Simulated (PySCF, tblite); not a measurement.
# C₃H₁₁BGeO₂: geometry, infrared bands and NMR shifts

Wanted: the infrared bands and NMR shifts of C₃H₁₁BGeO₂ (`CCB(OC)[O][GeH3]`), by calculation.

Programs: tblite 0.8.0 and PySCF 2.14.0, with density-fitted response routines of our own. Each step states its level of theory. These are calculated values for one molecule in the gas phase, unless marked as measured. Atoms are numbered from 0 throughout.

### Step 1. Starting geometry

18 atoms, charge 0, multiplicity 1; geometry from: force field or distance geometry start.

Bonds of the start (Å): C0–C1 1.51, C1–B2 1.62, B2–O3 1.47, O3–C4 1.40, B2–O5 1.47, O5–Ge6 1.78, C0–H7 1.13, C0–H8 1.11, C0–H9 1.13, C1–H10 1.11, C1–H11 1.10, C4–H12 1.11, C4–H13 1.10, C4–H14 1.13, Ge6–H15 1.55, Ge6–H16 1.54, Ge6–H17 1.56.

### Step 2. Optimising the geometry with GFN2-xTB

What the job is given:

```
{"job": {"kind": "relax", "xc": "GFN2-xTB", "basis": "xTB"}, "charge": 0, "multiplicity": 1}
C     -0.327900     2.136200    -0.376300
C     -0.980200     0.775900    -0.431800
B     -0.023500    -0.360600     0.209200
O     -0.779700    -1.375000     0.950800
C     -1.535700    -2.021100    -0.033000
O      0.903300    -0.945400    -0.771800
Ge     2.536400    -0.253500    -0.657600
H      0.161700     2.345100     0.615200
H      0.385500     2.246700    -1.217300
H     -1.172900     2.865200    -0.554900
H     -1.195700     0.428000    -1.461600
H     -1.931900     0.815300     0.123800
H     -0.795200    -2.320200    -0.801100
H     -2.110000    -2.874500     0.345700
H     -2.186300    -1.224600    -0.502500
H      3.044900    -0.107400     0.801400
H      2.518400     1.113500    -1.356300
H      3.480100    -1.237300    -1.422900
```

Command:

```
OMP_NUM_THREADS=1 python probes_run.py task.json out
```

One launch serves the whole session: the jobs run in the order shown.

The program printed:

```text
step      E/eV     max force
  0    -635.08062    4.252
  1    -635.58490    2.652
  2    -635.95303    1.607
  3    -636.05646    0.854
  4    -636.14120    0.795
  5    -636.19169    0.828
  6    -636.32768    0.820
  7    -636.41409    0.873
  8    -636.48997    0.735
  9    -636.54549    0.645
 10    -636.61232    0.651
 11    -636.68053    0.714
 12    -636.74229    0.730
 13    -636.80522    0.679
 14    -636.88397    0.707
 15    -636.95540    0.535
 16    -636.99691    0.479
 17    -637.01543    0.599
 18    -637.02934    0.540
 19    -637.04530    0.325
 20    -637.06411    0.264
 21    -637.08374    0.242
 22    -637.10730    0.369
 23    -637.12616    0.382
 24    -637.14856    0.341
 25    -637.17010    0.294
 26    -637.18779    0.380
 27    -637.20370    0.324
 28    -637.21669    0.309
 29    -637.22584    0.298
 30    -637.23432    0.228
 31    -637.24185    0.177
 32    -637.24793    0.184
 33    -637.25399    0.193
 34    -637.25766    0.138
 35    -637.26005    0.103
 36    -637.26196    0.104
 37    -637.26423    0.138
 38    -637.26685    0.155
 39    -637.26954    0.148
 40    -637.27214    0.114
 41    -637.27473    0.174
 42    -637.27709    0.167
 43    -637.27887    0.099
 44    -637.28032    0.102
 45    -637.28199    0.130
 46    -637.28415    0.152
 47    -637.28640    0.123
 48    -637.28834    0.101
 49    -637.28990    0.089
 50    -637.29124    0.121
 51    -637.29229    0.095
 52    -637.29287    0.043
 53    -637.29320    0.046
 54    -637.29356    0.069
 55    -637.29406    0.089
 56    -637.29458    0.065
 57    -637.29497    0.040
 58    -637.29527    0.037
 59    -637.29559    0.063
 60    -637.29593    0.065
 61    -637.29623    0.037
 62    -637.29650    0.041
 63    -637.29685    0.061
 64    -637.29746    0.094
 65    -637.29838    0.111
 66    -637.29944    0.088
 67    -637.30046    0.081
 68    -637.30154    0.084
 69    -637.30297    0.133
 70    -637.30511    0.146
 71    -637.30748    0.091
 72    -637.30951    0.094
 73    -637.31145    0.146
 74    -637.31319    0.206
 75    -637.31561    0.286
 76    -637.31865    0.177
 77    -637.32289    0.127
 78    -637.32464    0.105
 79    -637.32624    0.093
 80    -637.32829    0.107
 81    -637.32965    0.097
 82    -637.33306    0.110
 83    -637.33478    0.117
 84    -637.33710    0.108
 85    -637.33918    0.116
 86    -637.34120    0.120
 87    -637.34253    0.156
 88    -637.34447    0.109
 89    -637.34664    0.091
 90    -637.34848    0.095
 91    -637.35146    0.122
 92    -637.35456    0.132
 93    -637.35779    0.141
 94    -637.36063    0.149
 95    -637.36343    0.160
 96    -637.36669    0.144
 97    -637.37116    0.244
 98    -637.37996    0.260
 99    -637.38733    0.303
100    -637.39891    0.302
101    -637.40737    0.245
102    -637.41426    0.322
103    -637.42142    0.197
104    -637.42647    0.139
105    -637.43283    0.133
106    -637.43539    0.128
107    -637.43736    0.099
108    -637.43922    0.071
109    -637.44032    0.073
110    -637.44098    0.071
111    -637.44164    0.070
112    -637.44247    0.079
113    -637.44312    0.071
114    -637.44378    0.066
115    -637.44476    0.070
116    -637.44632    0.099
117    -637.44841    0.126
118    -637.45065    0.115
119    -637.45251    0.100
120    -637.45405    0.089
121    -637.45589    0.112
122    -637.45864    0.132
123    -637.46203    0.161
124    -637.46566    0.194
125    -637.46883    0.152
126    -637.47093    0.229
127    -637.47385    0.118
128    -637.47652    0.094
129    -637.47834    0.068
130    -637.47982    0.081
131    -637.48110    0.081
132    -637.48225    0.065
133    -637.48299    0.054
134    -637.48353    0.050
135    -637.48414    0.049
136    -637.48466    0.061
137    -637.48523    0.044
138    -637.48576    0.040
139    -637.48622    0.037
140    -637.48652    0.039
141    -637.48696    0.044
142    -637.48750    0.057
143    -637.48831    0.077
144    -637.48932    0.075
145    -637.49066    0.094
146    -637.49234    0.117
147    -637.49479    0.130
148    -637.49790    0.105
149    -637.50081    0.099
150    -637.50277    0.087
151    -637.50391    0.080
152    -637.50481    0.054
153    -637.50541    0.051
154    -637.50578    0.042
155    -637.50616    0.041
156    -637.50648    0.052
157    -637.50680    0.030
158    -637.50703    0.021
159    -637.50717    0.021
160    -637.50725    0.021
161    -637.50731    0.022
162    -637.50736    0.017
163    -637.50743    0.016
164    -637.50751    0.017
165    -637.50758    0.018
166    -637.50764    0.017
167    -637.50770    0.018
168    -637.50776    0.018
169    -637.50783    0.016
170    -637.50789    0.015
171    -637.50795    0.017
172    -637.50800    0.017
173    -637.50805    0.013
174    -637.50809    0.011
175    -637.50812    0.013
176    -637.50817    0.015
177    -637.50824    0.017
178    -637.50836    0.024
179    -637.50860    0.034
180    -637.50895    0.040
181    -637.50935    0.040
182    -637.50975    0.042
183    -637.51009    0.050
184    -637.51040    0.055
185    -637.51015    0.148
186    -637.51128    0.061
187    -637.51185    0.053
188    -637.51150    0.293
189    -637.51354    0.051
190    -637.51413    0.042
191    -637.51277    0.287
192    -637.51479    0.046
193    -637.51509    0.056
194    -637.51554    0.125
195    -637.51583    0.066
196    -637.51607    0.034
197    -637.51636    0.023
198    -637.51667    0.035
199    -637.51699    0.064
200    -637.51736    0.039
201    -637.51766    0.042
202    -637.51787    0.026
203    -637.51804    0.049
204    -637.51821    0.041
205    -637.51842    0.048
206    -637.51857    0.040
207    -637.51870    0.029
208    -637.51879    0.028
209    -637.51887    0.020
210    -637.51894    0.023
211    -637.51898    0.033
212    -637.51904    0.022
213    -637.51911    0.014
214    -637.51916    0.010
215    -637.51918    0.008
```

Along the way: (not every step is listed)

| step | energy from step 0 (eV) | largest force (eV/Å) |
| --- | --- | --- |
| 0 | 0.0000 | 4.2518 |
| 1 | -0.5043 | 2.6518 |
| 2 | -0.8724 | 1.6065 |
| 3 | -0.9758 | 0.8537 |
| 4 | -1.0606 | 0.7955 |
| 5 | -1.1111 | 0.8276 |
| 6 | -1.2471 | 0.8202 |
| 7 | -1.3335 | 0.8732 |
| 8 | -1.4094 | 0.7351 |
| 28 | -2.1361 | 0.3087 |
| 48 | -2.2077 | 0.1010 |
| 68 | -2.2209 | 0.0841 |
| 88 | -2.2639 | 0.1089 |
| 108 | -2.3586 | 0.0712 |
| 128 | -2.3959 | 0.0941 |
| 148 | -2.4173 | 0.1046 |
| 168 | -2.4271 | 0.0182 |
| 188 | -2.4309 | 0.2932 |
| 208 | -2.4382 | 0.0276 |
| 210 | -2.4383 | 0.0230 |
| 211 | -2.4384 | 0.0334 |
| 212 | -2.4384 | 0.0218 |
| 213 | -2.4385 | 0.0141 |
| 214 | -2.4385 | 0.0102 |
| 215 | -2.4386 | 0.0081 |

Distances of close pairs at the start and the end, largest changes first:

```csv
bond,before (Å),after (Å),change (Å)
B2–O5,1.471,1.345,-0.126
B2–O3,1.467,1.369,-0.097
Ge6–H17,1.563,1.496,-0.067
Ge6–H15,1.552,1.496,-0.056
C0–H9,1.130,1.089,-0.042
C0–H7,1.125,1.087,-0.039
Ge6–H16,1.535,1.497,-0.038
C4–H14,1.131,1.093,-0.037
```

The next job starts from the end point, and lists it.

### Step 3. Harmonic vibrations with GFN2-xTB

What the job is given:

```
{"job": {"kind": "ir", "xc": "GFN2-xTB", "basis": "xTB"}, "charge": 0, "multiplicity": 1}
C     -0.853318     2.443426    -0.471827
C     -1.174829     0.955627    -0.336615
B      0.105889     0.002677    -0.369287
O      0.047831    -1.361925    -0.271185
C     -1.141449    -2.099244    -0.129687
O      1.358157     0.475616    -0.497665
Ge     2.702311    -0.665788    -0.524270
H     -0.197705     2.759974     0.335013
H     -0.342347     2.634155    -1.411909
H     -1.760924     3.043731    -0.440283
H     -1.861834     0.665637    -1.137316
H     -1.721370     0.792526     0.597244
H     -0.873467    -3.154959    -0.090453
H     -1.662227    -1.823797     0.791291
H     -1.809671    -1.925539    -0.977385
H      2.750727    -1.417330     0.768241
H      3.865026     0.264547    -0.677617
H      2.560441    -1.583018    -1.697466
```

The program printed:

```text
mode    cm-1     km/mol
  1      43.2      0.03
  2      84.4      0.32
  3      90.6      3.29
  4      92.8      2.08
  5     130.2      1.49
  6     154.8      0.37
  7     199.1      0.86
  8     209.4      0.72
  9     234.1      1.87
 10     388.7     29.82
 11     451.2      8.46
 12     472.5      2.63
 13     542.7     79.63
 14     587.4    123.99
 15     626.8     99.45
 16     730.0    155.78
 17     761.3    128.68
 18     771.8     62.39
 19     813.4    163.84
 20     814.3    129.50
 21     993.0      9.97
 22    1014.9     48.55
 23    1030.5     63.05
 24    1094.3     12.90
 25    1129.3      1.39
 26    1144.8      8.54
 27    1196.0    380.27
 28    1241.7      1.51
 29    1273.6    391.75
 30    1314.0     53.59
 31    1408.2      2.11
 32    1413.0      1.02
 33    1473.9      4.64
 34    1475.3      1.76
 35    1482.1      4.19
 36    1500.1      2.19
 37    1508.6      5.88
 38    1965.8     50.97
 39    2045.2    495.81
 40    2054.0    463.42
 41    2939.5     45.53
 42    2945.2     39.18
 43    2955.9     10.67
 44    2962.0     60.13
 45    3002.9     17.42
 46    3015.2     61.63
 47    3041.8     43.13
 48    3048.2     27.16
```

Which atoms move in the most intense modes:

```csv
cm⁻¹,km/mol,atoms
730,155.8,"O5 23 %, C1 19 %, H15 13 %, H17 13 %"
761,128.7,"H16 33 %, H15 17 %, H17 17 %, O5 13 %"
813,163.8,"H16 52 %, H15 34 %, H17 13 %"
814,129.5,"H17 54 %, H15 33 %, H16 11 %"
1196,380.3,"O3 38 %, B2 34 %, C4 12 %"
1274,391.8,"B2 64 %, O5 22 %"
2045,495.8,"H17 50 %, H15 49 %"
2054,463.4,"H16 71 %, H15 14 %, H17 13 %"
```

### Step 4. NMR shieldings: PBE0/pcSseg-1

Settings changed since step 3:

```diff
@@ -1,2 +1,2 @@
-{"job": {"kind": "ir", "xc": "GFN2-xTB", "basis": "xTB"}, "charge": 0, "multiplicity": 1}
+{"job": {"kind": "nmr", "xc": "PBE0", "basis": "pcSseg-1"}, "charge": 0, "multiplicity": 1}
 C     -0.853318     2.443426    -0.471827
```

Level: GIAO PBE0/pcSseg-1 NMR shielding, non-relativistic, gas phase.

The program printed:

```text
coarse grid: 65688 points
cycle   1  E = -2372.3014370811  dE =  8.097e-02  |g| = 1.233e+00  |ddm| = 3.685e+00
cycle   2  E = -2372.0424101834  dE =  2.590e-01  |g| = 1.682e+00  |ddm| = 1.777e+00
cycle   3  E = -2372.4807819224  dE = -4.384e-01  |g| = 2.532e-01  |ddm| = 1.245e+00
cycle   4  E = -2372.4909247978  dE = -1.014e-02  |g| = 8.827e-02  |ddm| = 1.829e-01
cycle   5  E = -2372.4919962346  dE = -1.071e-03  |g| = 2.656e-02  |ddm| = 5.973e-02
cycle   6  E = -2372.4921089516  dE = -1.127e-04  |g| = 6.172e-03  |ddm| = 1.800e-02
cycle   7  E = -2372.4921150446  dE = -6.093e-06  |g| = 8.183e-04  |ddm| = 4.788e-03
final grid: 139384 points
cycle   8  E = -2372.4921751331  dE = -3.165e-08  |g| = 8.932e-04  |ddm| = 2.011e-03
cycle   9  E = -2372.4921750404  dE =  9.268e-08  |g| = 1.145e-03  |ddm| = 1.528e-03
cycle  10  E = -2372.4921753085  dE = -2.681e-07  |g| = 1.306e-04  |ddm| = 8.079e-04
cycle  11  E = -2372.4921753118  dE = -3.261e-09  |g| = 2.542e-05  |ddm| = 1.098e-04
cycle  12  E = -2372.4921753119  dE = -9.913e-11  |g| = 5.433e-06  |ddm| = 1.666e-05
converged SCF energy = -2372.4921753119

GIAO shielding tensors (ppm)
atom      isotropic    diamagn.    paramagn.     s11        s22        s33       span
  0 C      176.493     245.366     -68.872    169.705    174.402    185.373     15.667
  1 C      178.445     255.709     -77.264    168.917    180.267    186.150     17.233
  2 B       69.659     197.176    -127.516     47.110     76.958     84.910     37.800
  3 O      219.590     400.593    -181.003     74.813    276.515    307.440    232.628
  4 C      132.823     243.957    -111.133    107.714    108.008    182.748     75.035
  5 O      229.643     403.037    -173.394    102.799    258.310    327.820    225.021
  6 Ge    1432.316    2755.669   -1323.353   1329.510   1341.349   1626.090    296.581
  7 H       30.569      30.635      -0.067     25.976     29.304     36.426     10.450
  8 H       30.581      30.016       0.564     26.008     29.279     36.454     10.446
  9 H       30.704      28.187       2.517     25.447     28.403     38.261     12.815
 10 H       30.927      33.211      -2.284     25.580     30.816     36.385     10.805
 11 H       30.936      34.119      -3.184     25.604     30.797     36.406     10.802
 12 H       27.851      28.642      -0.791     23.443     26.131     33.978     10.535
 13 H       27.994      30.580      -2.586     24.045     26.008     33.929      9.884
 14 H       27.988      30.000      -2.012     24.014     26.075     33.877      9.863
 15 H       26.873      29.659      -2.785     20.078     23.194     37.348     17.270
 16 H       27.111      28.635      -1.525     19.990     22.819     38.523     18.533
 17 H       26.877      29.359      -2.481     20.085     23.197     37.351     17.266
```

Run time: 77 s. Hardware: 1 thread of Arm Neoverse N1, shared host; peak memory 1 GiB.

Shifts follow as δ = σ(reference) − σ, with reference shieldings (ppm) from runs at the same level and on the same kind of geometry: ¹H TMS 31.72, ¹³C TMS 186.9, ¹⁷O H2O 336.1, ¹¹B BF3·OEt2 100.1, ⁷³Ge GeMe4 1331. The references are single molecules in the gas phase, so shifts against H2O, NH3, PH3, H3PO4 or CFCl3 are not on the usual liquid scales and can be off by tens of ppm. Atoms listed in one row are averaged.

```
        atoms                              environment  σ (ppm)  δ (ppm)
           C4                methyl carbon bonded to O    132.8     54.1
           C0                            methyl carbon    176.5     10.4
           C1                      sp3 CH2 bonded to B    178.4      8.5
H15, H16, H17      hydrogen on a germanium bonded to O    26.95     4.76
H12, H13, H14  hydrogen on a methyl carbon bonded to O    27.94     3.77
   H7, H8, H9              hydrogen on a methyl carbon    30.62     1.10
     H10, H11       hydrogen on an sp3 CH2 bonded to B    30.93     0.79
           B2                   boron bonded to C, 2 O     69.7     30.4
           O3                    oxygen bonded to C, B    219.6    116.5
           O5                   oxygen bonded to B, Ge    229.6    106.4
          Ge6               germanium bonded to O, 3 H     1432     -101
```

Charges from the same density, by scheme (e):

```csv
atoms,Mulliken,IAO,Hirshfeld,ESP fit
C0,-0.25,-0.40,-0.12,-0.27
C1,-0.55,-0.42,-0.14,-0.05
B2,0.69,0.48,0.24,0.66
O3,-0.55,-0.41,-0.17,-0.33
C4,-0.01,-0.20,-0.03,-0.29
O5,-0.69,-0.61,-0.27,-0.52
Ge6,0.53,0.75,0.38,0.43
```

Mayer bond orders: C0–C1 1.07, C1–B2 0.95, B2–O3 1.09, O3–C4 0.89, B2–O5 1.18, O5–Ge6 0.74.

Orbitals, density, ELF and potential are computed afterwards from the orbital file.

Frontier orbitals at PBE0/pcSseg-1, with the share of their density that lies nearest to each atom:

```
orbital  energy (eV)                                           lies on
   HOMO        -8.27                         O3 22 %; C1 21 %; B2 13 %
   LUMO         0.83  Ge6 18 %; H15, H16, H17 about 16 % each; O5 14 %
```

ELF in a plane through or near 10 of the atoms.

Ten even steps from '0' (0.00) to '9' (1.00):
```
0000000000000000000000000000
0000000000000000000000000000
0000000464100000000000000000
0000018999930000000000000000
0000039999920000000000000000
0000015898402430000000000000
0000002253158871014421000000
0000012366182671036457971000
0000013211277851153669995000
0000001210012428769779994000
0000000005777029483414630000
0000000038876624466300000000
0000000002587300133100000000
0000000136613530000000000000
0000000999951641000000000000
0000000799951100000000000000
0000000047400000000000000000
0000000000000000000000000000
0000000000000000000000000000
0000000000000000000000000000
```
The map spans 12.1 Å across and 11.4 Å up, centred on the molecule. Atoms in the plane (x, y in Å): C0 (2.4, 1.0), C1 (1.5, -0.2), B2 (-0.1, 0.1), O3 (-1.1, -0.9), C4 (-0.8, -2.3), O5 (-0.5, 1.3), Ge6 (-2.3, 1.6), H9 (3.4, 0.7), H12 (-1.8, -2.8), H16 (-2.4, 3.1).

On the surface of density 0.002 e/bohr³ the electrostatic potential runs from -1.38 V near O5 to 0.90 V near H16.

### Step 5. What came out

```
                                                              quantity                       value
                             strongest single infrared mode (GFN2-xTB)       2045 cm⁻¹, 496 km/mol
                                          zero-point energy (GFN2-xTB)               85.6 kcal/mol
                                ¹³C shifts against TMS (PBE0/pcSseg-1)         54.1, 10.4, 8.5 ppm
¹H shifts against TMS (PBE0/pcSseg-1, means over atoms taken as alike)  4.76, 3.77, 1.10, 0.79 ppm
                           ¹¹B shifts against BF3·OEt2 (PBE0/pcSseg-1)                    30.4 ppm
                                ¹⁷O shifts against H2O (PBE0/pcSseg-1)            116.5, 106.4 ppm
                             ⁷³Ge shifts against GeMe4 (PBE0/pcSseg-1)                    -101 ppm
                                 surface potential, least and greatest          -1.38 V and 0.90 V
```

**Reading.** Over 215 steps the energy fell by 2.439 eV; of the close pairs, B2–O5 changed most, 1.471 to 1.345 Å. No mode is imaginary among the 48: a minimum at this level. The strongest single mode, at 2045 cm⁻¹, moves mainly H17 and H15. Unscaled tight-binding wavenumbers are off by several per cent, some by more. Its intensities can rank the bands wrongly. At PBE0/pcSseg-1: The widest tensor belongs to Ge6: span 297 ppm, with a paramagnetic part of -1323 ppm. Spin-orbit coupling is left out, which matters for shieldings and couplings at and beside the heavy atoms.
